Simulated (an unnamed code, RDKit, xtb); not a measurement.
# Isomers of C5H6FNO2, a sample narrowed down, part 2 of 2

Which of a sample of isomers of C5H6FNO2 is the most stable in the gas at 298.15 K, and what are its properties? The sample is small against all isomers, and the most stable one of this formula need not be in it.

xtb, the unnamed code and PySCF; isolated molecules.

**9. The final energy**

Single points at CCSD(T)/def2-SVP + MP2/def2-TZVPP - MP2/def2-SVP on the refined geometries decide the order.

c922b, CCSD(T)/def2-SVP:

The input, input.yaml:

```yaml
crystal:
  periodic: [false, false, false]
  atoms:
    - symbol: C
      position_ang: [-0.412975, 0.397300, 1.061605]
    - symbol: C
      position_ang: [-0.041846, 0.566273, -0.356452]
    - symbol: C
      position_ang: [0.985466, -0.080723, -0.926840]
    - symbol: C
      position_ang: [0.302825, 1.253228, -2.577709]
    - symbol: C
      position_ang: [-0.705030, 1.382813, -1.433306]
    - symbol: F
      position_ang: [1.054429, 2.384043, -2.673102]
    - symbol: N
      position_ang: [-1.485332, 1.132473, 1.471580]
    - symbol: O
      position_ang: [0.187436, -0.352395, 1.809502]
    - symbol: O
      position_ang: [1.155797, 0.187508, -2.240251]
    - symbol: H
      position_ang: [-1.939741, 1.812784, 0.881950]
    - symbol: H
      position_ang: [-1.750098, 1.073342, 2.445501]
    - symbol: H
      position_ang: [1.677420, -0.792954, -0.479000]
    - symbol: H
      position_ang: [-0.123826, 1.051480, -3.571210]
    - symbol: H
      position_ang: [-1.692754, 0.979521, -1.713794]
    - symbol: H
      position_ang: [-0.824318, 2.450976, -1.192111]
basis:
  gaussian:
    orbitals: def2-SVP
magnetization:
  spin_polarized: false
  initial_magnetization: 0
correlation:
  method: ccsd_t
  frozen_orbitals: {"N": 1, C: 1, H: 0, O: 1, F: 1}
```

The run is started by

```
$ dft run input.yaml --threads 4 --pin off --max-ram 7830MiB --events-out events.jsonl --progress --plain --runs-dir runs
```

What it wrote, shortened:

```text
Warning: RAYON_NUM_THREADS=4 ignored (pool sized by the plan → 4); use --threads N
Functional definition: HF
  name "HF"
[...]
1569 factors; integrals over basis functions are off by at most 1.4e-3 eV
[...]
mean field -13498.60351983 eV, -496.0645296718 hartree, gradient 8.4e-7 eV, S^2 0.000000; 0 other end points of the search recorded, 0 dependent functions left out
9 core orbitals not correlated: weight in the atoms' cores, before any rotation towards them, 1.000 or more for the frozen orbitals, at most 0.000 for the correlated occupied ones
reference -13498.60351983 eV, -496.0645296718 hartree; 25, 25 occupied and 122, 122 virtual orbitals, 1569 factors
second order -36.94166065 eV of doubles, -0.00000000 eV of singles
cycle   1  -37.05383695 eV  change   -1.1e-1 eV  update   1.5e-1
[...]
cycle  11  -38.23165719 eV  change    3.1e-5 eV  update   1.3e-5
perturbative correction -1.26026271 eV, -0.0463138002 hartree
Total energy: -13538.09543973 eV, -497.5158309595 hartree
```

Run time: 85 s. Hardware: 4 threads of Arm Neoverse V1, shared host; peak memory 1.8 GiB.

**10. c922b at MP2/def2-TZVPP**

The input, input.yaml:

```yaml
crystal:
  periodic: [false, false, false]
  atoms:
    - {symbol: C, position_ang: [-0.412975, 0.397300, 1.061605]}
    - {symbol: C, position_ang: [-0.041846, 0.566273, -0.356452]}
    - {symbol: C, position_ang: [0.985466, -0.080723, -0.926840]}
    - {symbol: C, position_ang: [0.302825, 1.253228, -2.577709]}
    - {symbol: C, position_ang: [-0.705030, 1.382813, -1.433306]}
    - {symbol: F, position_ang: [1.054429, 2.384043, -2.673102]}
    - {symbol: "N", position_ang: [-1.485332, 1.132473, 1.471580]}
    - {symbol: O, position_ang: [0.187436, -0.352395, 1.809502]}
    - {symbol: O, position_ang: [1.155797, 0.187508, -2.240251]}
    - {symbol: H, position_ang: [-1.939741, 1.812784, 0.881950]}
    - {symbol: H, position_ang: [-1.750098, 1.073342, 2.445501]}
    - {symbol: H, position_ang: [1.677420, -0.792954, -0.479000]}
    - {symbol: H, position_ang: [-0.123826, 1.051480, -3.571210]}
    - {symbol: H, position_ang: [-1.692754, 0.979521, -1.713794]}
    - {symbol: H, position_ang: [-0.824318, 2.450976, -1.192111]}
basis:
  gaussian:
    orbitals: def2-TZVPP
correlation:
  method: mp2
  frozen_orbitals: {"N": 1, C: 1, H: 0, O: 1, F: 1}
```

The run is started by

```
$ dft run input.yaml --threads 4 --pin off --max-ram 7830MiB --events-out events.jsonl --progress --plain --runs-dir runs
```

What it wrote:

```text
Warning: RAYON_NUM_THREADS=4 ignored (pool sized by the plan → 4); use --threads N
Functional definition: HF
  name "HF"
  exchange = exact_x
  correlation = 0
2261 factors; integrals over basis functions are off by at most 1.1e-3 eV
mean field evaluation 1: about -13507.4568 eV, gradient 5.5e1 eV
mean field evaluation 2: about -13507.9616 eV, gradient 5.5e1 eV
mean field evaluation 4: about -13514.3903 eV, gradient 6.9e0 eV
mean field evaluation 8: about -13514.5336 eV, gradient 6.3e-1 eV
mean field evaluation 16: about -13514.5358 eV, gradient 6.4e-6 eV
mean field -13514.53583420 eV, -496.6500314256 hartree, gradient 6.4e-6 eV, S^2 0.000000; 0 other end points of the search recorded, 0 dependent functions left out
9 core orbitals not correlated: weight in the atoms' cores, before any rotation towards them, 1.000 or more for the frozen orbitals, at most 0.000 for the correlated occupied ones
reference -13514.53583420 eV, -496.6500314256 hartree; 25, 25 occupied and 329, 329 virtual orbitals, 2261 factors
second order -46.38908874 eV of doubles, -0.00000000 eV of singles
Total energy: -13560.92492294 eV, -498.3547989930 hartree
```

Run time: 14 s. Hardware: 4 threads of Arm Neoverse V1, shared host; peak memory 1.5 GiB.

**11. c742a at CCSD(T)/def2-SVP**

The input, input.yaml:

```yaml
crystal:
  periodic: [false, false, false]
  atoms:
    - {symbol: C, position_ang: [-0.632919, -0.343575, 2.286607]}
    - {symbol: C, position_ang: [-0.410783, -1.145783, 0.117709]}
    - {symbol: C, position_ang: [0.541063, -1.687505, -0.940997]}
    - {symbol: C, position_ang: [0.372844, -0.915420, -2.246188]}
    - {symbol: C, position_ang: [0.785759, 0.477695, -2.127100]}
    - {symbol: F, position_ang: [1.837489, -1.653426, -0.535427]}
    - {symbol: "N", position_ang: [1.104429, 1.583693, -2.015455]}
    - {symbol: O, position_ang: [0.193832, -0.871619, 1.257435]}
    - {symbol: O, position_ang: [-1.585255, -1.007519, -0.103004]}
    - {symbol: H, position_ang: [-1.433970, -1.052352, 2.541769]}
    - {symbol: H, position_ang: [0.022574, -0.177653, 3.148384]}
    - {symbol: H, position_ang: [-1.089220, 0.603120, 1.963551]}
    - {symbol: H, position_ang: [0.250479, -2.738297, -1.119939]}
    - {symbol: H, position_ang: [-0.688640, -0.952346, -2.534928]}
    - {symbol: H, position_ang: [0.964150, -1.399496, -3.038213]}
basis:
  gaussian:
    orbitals: def2-SVP
correlation:
  method: ccsd_t
  frozen_orbitals: {"N": 1, C: 1, H: 0, O: 1, F: 1}
```

The run is started by

```
$ dft run input.yaml --threads 4 --pin off --max-ram 7830MiB --events-out events.jsonl --progress --plain --runs-dir runs
```

What it wrote, shortened:

```text
Warning: RAYON_NUM_THREADS=4 ignored (pool sized by the plan → 4); use --threads N
Functional definition: HF
  name "HF"
[...]
1572 factors; integrals over basis functions are off by at most 1.4e-3 eV
[...]
mean field -13498.40357981 eV, -496.0571820114 hartree, gradient 1.2e-6 eV, S^2 0.000000; 0 other end points of the search recorded, 0 dependent functions left out
9 core orbitals not correlated: weight in the atoms' cores, before any rotation towards them, 1.000 or more for the frozen orbitals, at most 0.000 for the correlated occupied ones
reference -13498.40357981 eV, -496.0571820114 hartree; 25, 25 occupied and 122, 122 virtual orbitals, 1572 factors
second order -36.98276461 eV of doubles, -0.00000000 eV of singles
cycle   1  -36.97965084 eV  change    3.1e-3 eV  update   1.5e-1
[...]
cycle   9  -38.26942701 eV  change   -2.4e-5 eV  update   3.2e-5
perturbative correction -1.25016825 eV, -0.0459428359 hartree
Total energy: -13537.92317507 eV, -497.5095003499 hartree
```

Run time: 80 s. Hardware: 4 threads of Arm Neoverse V1, shared host; peak memory 1.8 GiB.

For c040a the log finds that unrestricted Hartree-Fock orbitals lie lower, a sign to watch the closed-shell reference there.

**12. The ranking**

Energies in kcal/mol from c922b; G adds the thermal terms to the CCSD(T)/def2-SVP + MP2/def2-TZVPP - MP2/def2-SVP energy. The columns left of the relaxed level are at the tight-binding geometries.

| label | SMILES | spin | GFN2-xTB | HF/STO-3G | r2SCAN-D4/def2-SVP | PBE0-D3(BJ)/def2-SVP | HF/def2-SVP | MP2/def2-SVP | CCSD(T)/def2-SVP + MP2/def2-TZVPP - MP2/def2-SVP | G | share at equilibrium | T1 |
| --- | --- | --- | --- | --- | --- | --- | --- | --- | --- | --- | --- | --- |
| c922b | NC(=O)C1=CO[C@H](F)C1 | singlet | 0.0 | 0.0 | 0.0 | 0.0 | 0.0 | 0.0 | 0.0 | 0.0 | 99.9 % | 0.015 |
| c742a | COC(=O)[C@H](F)CC#N | singlet | 22.6 | 1.0 | 17.7 | 18.7 | 4.6 | 3.7 | 7.2 | 4.4 | 0.1 % | 0.014 |
| c040a | COc1nc(C)oc1F | singlet | -4.4 | -15.2 | 25.0 | 24.9 | 30.3 | 25.0 | 27.6 | 26.8 | < 0.1 % | 0.013 |

Lowest found: c922b, `NC(=O)C1=CO[C@H](F)C1`, a singlet. Bond lengths: C1–C2 1.476 Å, C2–C3 1.341 Å, C2–C5 1.505 Å, C4–C5 1.530 Å, C4–F6 1.361 Å, C1–N7 1.363 Å, C1–O8 1.217 Å, C3–O9 1.351 Å, C4–O9 1.406 Å, N7–H10 1.008 Å, N7–H11 1.011 Å, C3–H12 1.089 Å, C4–H13 1.100 Å, C5–H14 1.103 Å, C5–H15 1.102 Å. Some angles: C1–C2–C3 123.1°, C1–C2–C5 129.7°, C3–C2–C5 107.1°, C2–C1–N7 115.2°, C2–C1–O8 122.5°, N7–C1–O8 122.4°, C2–C3–O9 114.5°, C2–C5–C4 101.5°, C5–C4–F6 110.2°, C5–C4–O9 106.5°.

```xyz
15

C    -0.4130    0.3973    1.0616
C    -0.0418    0.5663   -0.3565
C     0.9855   -0.0807   -0.9268
C     0.3028    1.2532   -2.5777
C    -0.7050    1.3828   -1.4333
F     1.0544    2.3840   -2.6731
N    -1.4853    1.1325    1.4716
O     0.1874   -0.3524    1.8095
O     1.1558    0.1875   -2.2403
H    -1.9397    1.8128    0.8820
H    -1.7501    1.0733    2.4455
H     1.6774   -0.7930   -0.4790
H    -0.1238    1.0515   -3.5712
H    -1.6928    0.9795   -1.7138
H    -0.8243    2.4510   -1.1921
```

**13. Results**

The summary covers parts 1 to 2.

```
                                 quantity                                                                     value
                   lowest structure found                                            NC(=O)C1=CO[C@H](F)C1, singlet
                            next finalist                    COC(=O)[C@H](F)CC#N, singlet, 4.3 kcal/mol higher in G
share at equilibrium, among the finalists                                                                    99.9 %
                                   funnel  40 starts, 39 minima at GFN2-xTB, 12 screening runs, 3 relaxed, 3 ranked
```

**Reading.** The search ends on `NC(=O)C1=CO[C@H](F)C1`. The margin of 4.3 kcal/mol over the next finalist is beyond the usual error of the last level; it says nothing of structures that weren't ranked. r2SCAN-D4/def2-SVP, PBE0-D3(BJ)/def2-SVP, HF/def2-SVP and MP2/def2-SVP already put its bonding pattern lowest among the structures in one piece; GFN2-xTB favours the singlet COc1nc(C)oc1F; HF/STO-3G favours the singlet N#C[C@H]1CO[C@@H](F)OC1 (c220a, not a finalist). 4 minima inside the window were never screened. Lowest found is not proven lowest: the search is finite, and each finalist counts with one conformer. Only 14 drawn patterns were tried, so whole families of isomers are missing, and the result ranks this sample alone.
